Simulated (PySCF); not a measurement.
# N, N⁺: excitation energies in aug-cc-pVTZ, part 3 of 4

Aim: the excitation energy of nitrogen from differences of total energies, at each level of theory, and how far each lands from the tabulated value where there is one.

PySCF 2.14.0; aug-cc-pVTZ, the non-relativistic Hamiltonian (point nucleus). The scripts are equivalent inputs of a driver's runs. The steps go on from the part before.

## (6) N⁺ [He] 2s2 2p1 3s1, method by method

UHF:

input.py reads:

```python
from pyscf import gto, scf, dft, mp, cc
import basis_set_exchange as bse
mol = gto.M(atom="N 0 0 0", charge=1, spin=2, symmetry="D2h",
            basis=gto.basis.parse(bse.get_basis("aug-cc-pVTZ", elements=["N"], fmt="nwchem")))
mf = scf.UHF(mol)
mf.irrep_nelec = {'Ag': (3, 2), 'B2u': (1, 0)}
mf.kernel()
```

Standard output:

```text
damping factor = 0
level_shift factor = 0
DIIS = <class 'pyscf.scf.diis.CDIIS'>
diis_start_cycle = 1
diis_space = 10
diis_damp = 0
SCF conv_tol = 1e-09
SCF conv_tol_grad = None
number electrons alpha = 4  beta = 2
cycle= 1 E= -53.2148527593764  delta_E= -0.00404  |g|= 0.0259  |ddm|= 0.0541
cycle= 2 E= -53.2151581041126  delta_E= -0.000305  |g|= 0.00711  |ddm|= 0.0198
cycle= 3 E= -53.2151958171345  delta_E= -3.77e-05  |g|= 0.000775  |ddm|= 0.0117
cycle= 4 E= -53.2151977959526  delta_E= -1.98e-06  |g|= 0.000198  |ddm|= 0.00386
cycle= 5 E= -53.2151979422682  delta_E= -1.46e-07  |g|= 7.77e-06  |ddm|= 0.00137
cycle= 6 E= -53.2151979423687  delta_E= -1e-10  |g|= 3.97e-07  |ddm|= 3.56e-05
converged SCF energy = -53.2151979423687  <S^2> = 2.0042078  2S+1 = 3.0028039
```

CPU time 0.21 s on a shared host, the integrals not counted.

The occupied shells:

```
shell  electrons  mean orbital energy (eV)  spread (eV)  rms radius (bohr)
 1s α          1                   -458.02            0              0.264
 1s β          1                   -456.55            0              0.264
 2s α          1                   -51.138            0               1.29
 2s β          1                   -46.069            0               1.29
 2p α          1                   -40.034            0               1.26
 3s α          1                   -10.825            0               4.09
```

⟨S²⟩ = 2.004, ⟨L²⟩ = 2.02.

Spin-orbit constants on these orbitals (cm⁻¹; bare nucleus, screened nucleus, mean field): 2p 187.2, 133.7, 113.5. To first order in LS coupling the lowest level has J = 0 and lies 0.0141 eV below the centre of the term.

LDA:

input.py differs from the last one in:

```diff
@@ -4,3 +4,3 @@
             basis=gto.basis.parse(bse.get_basis("aug-cc-pVTZ", elements=["N"], fmt="nwchem")))
-mf = scf.UHF(mol)
+mf = dft.UKS(mol, xc="LDA,VWN")
 mf.irrep_nelec = {'Ag': (3, 2), 'B2u': (1, 0)}
```

Standard output:

```text
damping factor = 0
level_shift factor = 0
DIIS = <class 'pyscf.scf.diis.CDIIS'>
diis_start_cycle = 1
diis_space = 10
diis_damp = 0
SCF conv_tol = 1e-09
SCF conv_tol_grad = None
number electrons alpha = 4  beta = 2
XC functionals = LDA,VWN
    P. A. M. Dirac.,  Math. Proc. Cambridge Philos. Soc. 26, 376 (1930)
    F. Bloch.,  Z. Phys. 57, 545 (1929)
    S. H. Vosko, L. Wilk, and M. Nusair.,  Can. J. Phys. 58, 1200 (1980)
cycle= 1 E= -52.8929111324961  delta_E= -0.00643  |g|= 0.0154  |ddm|= 0.278
cycle= 2 E= -52.8929333666075  delta_E= -2.22e-05  |g|= 0.00204  |ddm|= 0.0221
cycle= 3 E= -52.8929342558446  delta_E= -8.89e-07  |g|= 0.000265  |ddm|= 0.00513
cycle= 4 E= -52.8929342828415  delta_E= -2.7e-08  |g|= 1.5e-05  |ddm|= 0.000945
cycle= 5 E= -52.8929342829947  delta_E= -1.53e-10  |g|= 5.71e-07  |ddm|= 5.73e-05
converged SCF energy = -52.8929342829947  <S^2> = 2.0006103  2S+1 = 3.0004068
```

It used 0.13 s of CPU time after the integrals (shared host).

PBE:

input.py differs from the last one in:

```diff
@@ -4,3 +4,3 @@
             basis=gto.basis.parse(bse.get_basis("aug-cc-pVTZ", elements=["N"], fmt="nwchem")))
-mf = dft.UKS(mol, xc="LDA,VWN")
+mf = dft.UKS(mol, xc="PBE")
 mf.irrep_nelec = {'Ag': (3, 2), 'B2u': (1, 0)}
```

Standard output:

```text
damping factor = 0
level_shift factor = 0
DIIS = <class 'pyscf.scf.diis.CDIIS'>
diis_start_cycle = 1
diis_space = 10
diis_damp = 0
SCF conv_tol = 1e-09
SCF conv_tol_grad = None
number electrons alpha = 4  beta = 2
XC functionals = PBE
    J. P. Perdew, K. Burke, and M. Ernzerhof.,  Phys. Rev. Lett. 77, 3865 (1996)
    J. P. Perdew, K. Burke, and M. Ernzerhof.,  Phys. Rev. Lett. 78, 1396 (1997)
    J. P. Perdew, K. Burke, and M. Ernzerhof.,  Phys. Rev. Lett. 77, 3865 (1996)
    J. P. Perdew, K. Burke, and M. Ernzerhof.,  Phys. Rev. Lett. 78, 1396 (1997)
cycle= 1 E= -53.3074166622622  delta_E= -0.00406  |g|= 0.00938  |ddm|= 0.195
cycle= 2 E= -53.3074517990415  delta_E= -3.51e-05  |g|= 0.00105  |ddm|= 0.0218
cycle= 3 E= -53.3074529135479  delta_E= -1.11e-06  |g|= 0.000198  |ddm|= 0.00507
cycle= 4 E= -53.3074529583055  delta_E= -4.48e-08  |g|= 4.17e-05  |ddm|= 0.000832
cycle= 5 E= -53.3074529618089  delta_E= -3.5e-09  |g|= 7.27e-06  |ddm|= 0.000238
cycle= 6 E= -53.3074529620008  delta_E= -1.92e-10  |g|= 8.61e-08  |ddm|= 6.61e-05
converged SCF energy = -53.3074529620008  <S^2> = 2.0012581  2S+1 = 3.0008386
```

It used 0.27 s of CPU time after the integrals (shared host).

PBE0:

input.py differs from the last one in:

```diff
@@ -4,3 +4,3 @@
             basis=gto.basis.parse(bse.get_basis("aug-cc-pVTZ", elements=["N"], fmt="nwchem")))
-mf = dft.UKS(mol, xc="PBE")
+mf = dft.UKS(mol, xc="PBE0")
 mf.irrep_nelec = {'Ag': (3, 2), 'B2u': (1, 0)}
```

Standard output:

```text
damping factor = 0
level_shift factor = 0
DIIS = <class 'pyscf.scf.diis.CDIIS'>
diis_start_cycle = 1
diis_space = 10
diis_damp = 0
SCF conv_tol = 1e-09
SCF conv_tol_grad = None
number electrons alpha = 4  beta = 2
XC functionals = PBE0
    C. Adamo and V. Barone.,  J. Chem. Phys. 110, 6158 (1999)
    M. Ernzerhof and G. E. Scuseria.,  J. Chem. Phys. 110, 5029 (1999)
cycle= 1 E= -53.3166870918535  delta_E= -0.00328  |g|= 0.0113  |ddm|= 0.131
cycle= 2 E= -53.3167549207438  delta_E= -6.78e-05  |g|= 0.00184  |ddm|= 0.0234
cycle= 3 E= -53.3167588853832  delta_E= -3.96e-06  |g|= 0.000204  |ddm|= 0.00745
cycle= 4 E= -53.3167590520105  delta_E= -1.67e-07  |g|= 4.28e-05  |ddm|= 0.0015
cycle= 5 E= -53.3167590583447  delta_E= -6.33e-09  |g|= 4.35e-06  |ddm|= 0.000324
cycle= 6 E= -53.3167590584076  delta_E= -6.29e-11  |g|= 1.38e-07  |ddm|= 3.37e-05
converged SCF energy = -53.3167590584076  <S^2> = 2.0017402  2S+1 = 3.0011599
```

CPU time 0.28 s on a shared host, the integrals not counted.

r2SCAN:

input.py differs from the last one in:

```diff
@@ -4,3 +4,3 @@
             basis=gto.basis.parse(bse.get_basis("aug-cc-pVTZ", elements=["N"], fmt="nwchem")))
-mf = dft.UKS(mol, xc="PBE0")
+mf = dft.UKS(mol, xc="R2SCAN")
 mf.irrep_nelec = {'Ag': (3, 2), 'B2u': (1, 0)}
```

Standard output:

```text
damping factor = 0
level_shift factor = 0
DIIS = <class 'pyscf.scf.diis.CDIIS'>
diis_start_cycle = 1
diis_space = 10
diis_damp = 0
SCF conv_tol = 1e-09
SCF conv_tol_grad = None
number electrons alpha = 4  beta = 2
XC functionals = R2SCAN
    J. W. Furness, A. D. Kaplan, J. Ning, J. P. Perdew, and J. Sun.,  J. Phys. Chem. Lett. 11, 8208-8215 (2020)
    J. W. Furness, A. D. Kaplan, J. Ning, J. P. Perdew, and J. Sun.,  J. Phys. Chem. Lett. 11, 9248-9248 (2020)
    J. W. Furness, A. D. Kaplan, J. Ning, J. P. Perdew, and J. Sun.,  J. Phys. Chem. Lett. 11, 8208-8215 (2020)
    J. W. Furness, A. D. Kaplan, J. Ning, J. P. Perdew, and J. Sun.,  J. Phys. Chem. Lett. 11, 9248-9248 (2020)
cycle= 1 E= -53.3354944056692  delta_E= -0.00398  |g|= 0.013  |ddm|= 0.137
cycle= 2 E= -53.3355809673515  delta_E= -8.66e-05  |g|= 0.00207  |ddm|= 0.0252
cycle= 3 E= -53.3355855014766  delta_E= -4.53e-06  |g|= 0.000239  |ddm|= 0.00741
cycle= 4 E= -53.3355856586222  delta_E= -1.57e-07  |g|= 6.64e-05  |ddm|= 0.00145
cycle= 5 E= -53.3355856738494  delta_E= -1.52e-08  |g|= 4.01e-06  |ddm|= 0.000544
cycle= 6 E= -53.335585673885  delta_E= -3.56e-11  |g|= 2.62e-07  |ddm|= 2.96e-05
converged SCF energy = -53.335585673885  <S^2> = 2.002994  2S+1 = 3.0019953
```

It used 0.56 s of CPU time after the integrals (shared host).

BP86:

input.py differs from the last one in:

```diff
@@ -4,3 +4,3 @@
             basis=gto.basis.parse(bse.get_basis("aug-cc-pVTZ", elements=["N"], fmt="nwchem")))
-mf = dft.UKS(mol, xc="R2SCAN")
+mf = dft.UKS(mol, xc="B88,P86")
 mf.irrep_nelec = {'Ag': (3, 2), 'B2u': (1, 0)}
```

Standard output:

```text
damping factor = 0
level_shift factor = 0
DIIS = <class 'pyscf.scf.diis.CDIIS'>
diis_start_cycle = 1
diis_space = 10
diis_damp = 0
SCF conv_tol = 1e-09
SCF conv_tol_grad = None
number electrons alpha = 4  beta = 2
XC functionals = B88,P86
    A. D. Becke.,  Phys. Rev. A 38, 3098 (1988)
    J. P. Perdew.,  Phys. Rev. B 33, 8822 (1986)
cycle= 1 E= -53.3662972533066  delta_E= -0.00375  |g|= 0.0084  |ddm|= 0.208
cycle= 2 E= -53.3663263060555  delta_E= -2.91e-05  |g|= 0.000961  |ddm|= 0.0199
cycle= 3 E= -53.3663270627472  delta_E= -7.57e-07  |g|= 0.000203  |ddm|= 0.00414
cycle= 4 E= -53.3663270931108  delta_E= -3.04e-08  |g|= 2.86e-05  |ddm|= 0.000746
cycle= 5 E= -53.3663270955418  delta_E= -2.43e-09  |g|= 5.17e-06  |ddm|= 0.000179
cycle= 6 E= -53.3663270956503  delta_E= -1.09e-10  |g|= 8.76e-08  |ddm|= 4.64e-05
converged SCF energy = -53.3663270956503  <S^2> = 2.0011894  2S+1 = 3.0007928
```

It used 0.26 s of CPU time after the integrals (shared host).

PW91:

input.py differs from the last one in:

```diff
@@ -4,3 +4,3 @@
             basis=gto.basis.parse(bse.get_basis("aug-cc-pVTZ", elements=["N"], fmt="nwchem")))
-mf = dft.UKS(mol, xc="B88,P86")
+mf = dft.UKS(mol, xc="PW91,PW91")
 mf.irrep_nelec = {'Ag': (3, 2), 'B2u': (1, 0)}
```

Standard output:

```text
damping factor = 0
level_shift factor = 0
DIIS = <class 'pyscf.scf.diis.CDIIS'>
diis_start_cycle = 1
diis_space = 10
diis_damp = 0
SCF conv_tol = 1e-09
SCF conv_tol_grad = None
number electrons alpha = 4  beta = 2
XC functionals = PW91,PW91
    J. P. Perdew. In P. Ziesche and H. Eschrig, editors, Proceedings of the 75. WE-Heraeus-Seminar and 21st Annual International Symposium on Electronic Structure of Solids, 11. Berlin, 1991. Akademie Verlag.
    J. P. Perdew, J. A. Chevary, S. H. Vosko, K. A. Jackson, M. R. Pederson, D. J. Singh, and C. Fiolhais.,  Phys. Rev. B 46, 6671 (1992)
    J. P. Perdew, J. A. Chevary, S. H. Vosko, K. A. Jackson, M. R. Pederson, D. J. Singh, and C. Fiolhais.,  Phys. Rev. B 48, 4978 (1993)
    J. P. Perdew. In P. Ziesche and H. Eschrig, editors, Proceedings of the 75. WE-Heraeus-Seminar and 21st Annual International Symposium on Electronic Structure of Solids, 11. Berlin, 1991. Akademie Verlag.
    J. P. Perdew, J. A. Chevary, S. H. Vosko, K. A. Jackson, M. R. Pederson, D. J. Singh, and C. Fiolhais.,  Phys. Rev. B 46, 6671 (1992)
    J. P. Perdew, J. A. Chevary, S. H. Vosko, K. A. Jackson, M. R. Pederson, D. J. Singh, and C. Fiolhais.,  Phys. Rev. B 48, 4978 (1993)
cycle= 1 E= -53.3446801530248  delta_E= -0.00408  |g|= 0.00919  |ddm|= 0.213
cycle= 2 E= -53.3447156623368  delta_E= -3.55e-05  |g|= 0.00118  |ddm|= 0.023
cycle= 3 E= -53.3447168474846  delta_E= -1.19e-06  |g|= 0.000311  |ddm|= 0.00587
cycle= 4 E= -53.3447169142017  delta_E= -6.67e-08  |g|= 3.84e-05  |ddm|= 0.00103
cycle= 5 E= -53.3447169194222  delta_E= -5.22e-09  |g|= 7.15e-06  |ddm|= 0.000279
cycle= 6 E= -53.3447169196265  delta_E= -2.04e-10  |g|= 8.81e-08  |ddm|= 6.7e-05
converged SCF energy = -53.3447169196265  <S^2> = 2.0012519  2S+1 = 3.0008345
```

It used 0.29 s of CPU time after the integrals (shared host).

MN15:

input.py differs from the last one in:

```diff
@@ -4,3 +4,3 @@
             basis=gto.basis.parse(bse.get_basis("aug-cc-pVTZ", elements=["N"], fmt="nwchem")))
-mf = dft.UKS(mol, xc="PW91,PW91")
+mf = dft.UKS(mol, xc="MN15")
 mf.irrep_nelec = {'Ag': (3, 2), 'B2u': (1, 0)}
```

Standard output:

```text
damping factor = 0
level_shift factor = 0
DIIS = <class 'pyscf.scf.diis.CDIIS'>
diis_start_cycle = 1
diis_space = 10
diis_damp = 0
SCF conv_tol = 1e-09
SCF conv_tol_grad = None
number electrons alpha = 4  beta = 2
XC functionals = MN15
    H. S. Yu, X. He, S. L. Li, and D. G. Truhlar.,  Chem. Sci. 7, 5032-5051 (2016)
    H. S. Yu, X. He, S. L. Li, and D. G. Truhlar.,  Chem. Sci. 7, 5032-5051 (2016)
cycle= 1 E= -53.3184923346038  delta_E= -0.00707  |g|= 0.0212  |ddm|= 0.482
cycle= 2 E= -53.3187395316903  delta_E= -0.000247  |g|= 0.00345  |ddm|= 0.151
cycle= 3 E= -53.3187445035518  delta_E= -4.97e-06  |g|= 0.000358  |ddm|= 0.016
cycle= 4 E= -53.3187445786172  delta_E= -7.51e-08  |g|= 3.67e-05  |ddm|= 0.00153
cycle= 5 E= -53.3187445793939  delta_E= -7.77e-10  |g|= 2.77e-06  |ddm|= 0.000173
converged SCF energy = -53.3187445793939  <S^2> = 2.0004863  2S+1 = 3.0003242
```

CPU time 0.49 s on a shared host, the integrals not counted.

B3LYP:

input.py differs from the last one in:

```diff
@@ -4,3 +4,3 @@
             basis=gto.basis.parse(bse.get_basis("aug-cc-pVTZ", elements=["N"], fmt="nwchem")))
-mf = dft.UKS(mol, xc="MN15")
+mf = dft.UKS(mol, xc="B3LYP")
 mf.irrep_nelec = {'Ag': (3, 2), 'B2u': (1, 0)}
```

Standard output:

```text
damping factor = 0
level_shift factor = 0
DIIS = <class 'pyscf.scf.diis.CDIIS'>
diis_start_cycle = 1
diis_space = 10
diis_damp = 0
SCF conv_tol = 1e-09
SCF conv_tol_grad = None
number electrons alpha = 4  beta = 2
XC functionals = B3LYP
    P. J. Stephens, F. J. Devlin, C. F. Chabalowski, and M. J. Frisch.,  J. Phys. Chem. 98, 11623 (1994)
cycle= 1 E= -53.3780927229971  delta_E= -0.00377  |g|= 0.0095  |ddm|= 0.245
cycle= 2 E= -53.3781417843115  delta_E= -4.91e-05  |g|= 0.00141  |ddm|= 0.0237
cycle= 3 E= -53.3781441954712  delta_E= -2.41e-06  |g|= 0.000275  |ddm|= 0.00615
cycle= 4 E= -53.3781443264471  delta_E= -1.31e-07  |g|= 6.29e-05  |ddm|= 0.00114
cycle= 5 E= -53.3781443439947  delta_E= -1.75e-08  |g|= 4.78e-06  |ddm|= 0.00053
cycle= 6 E= -53.3781443440819  delta_E= -8.72e-11  |g|= 1.6e-07  |ddm|= 3.97e-05
converged SCF energy = -53.3781443440819  <S^2> = 2.0015118  2S+1 = 3.0010077
```

It used 0.31 s of CPU time after the integrals (shared host).

## (7) N⁺ [He] 2s2 2p1 3s1, continued

MP2 (valence):

input.py: that of step 6 with these lines changed.

```diff
@@ -4,4 +4,5 @@
             basis=gto.basis.parse(bse.get_basis("aug-cc-pVTZ", elements=["N"], fmt="nwchem")))
-mf = dft.UKS(mol, xc="B3LYP")
+mf = scf.UHF(mol)
 mf.irrep_nelec = {'Ag': (3, 2), 'B2u': (1, 0)}
 mf.kernel()
+mp.UMP2(mf, frozen=1).kernel()
```

This step left no log, only its results.

CPU time 0.01 s on a shared host, the integrals not counted.

With 4 electrons correlated, the MP2 correlation energy is -0.06554 hartree (-0.00719 same spin, -0.05834 opposite spin); the SCS form gives -0.07241. Largest pairs of shells: 2s-2s -0.0328, 2s-2p -0.0229, 2s-3s -0.0081, 2p-3s -0.0017, 2p-2p 0.0000.

(Part 3 of 4 ends here.)
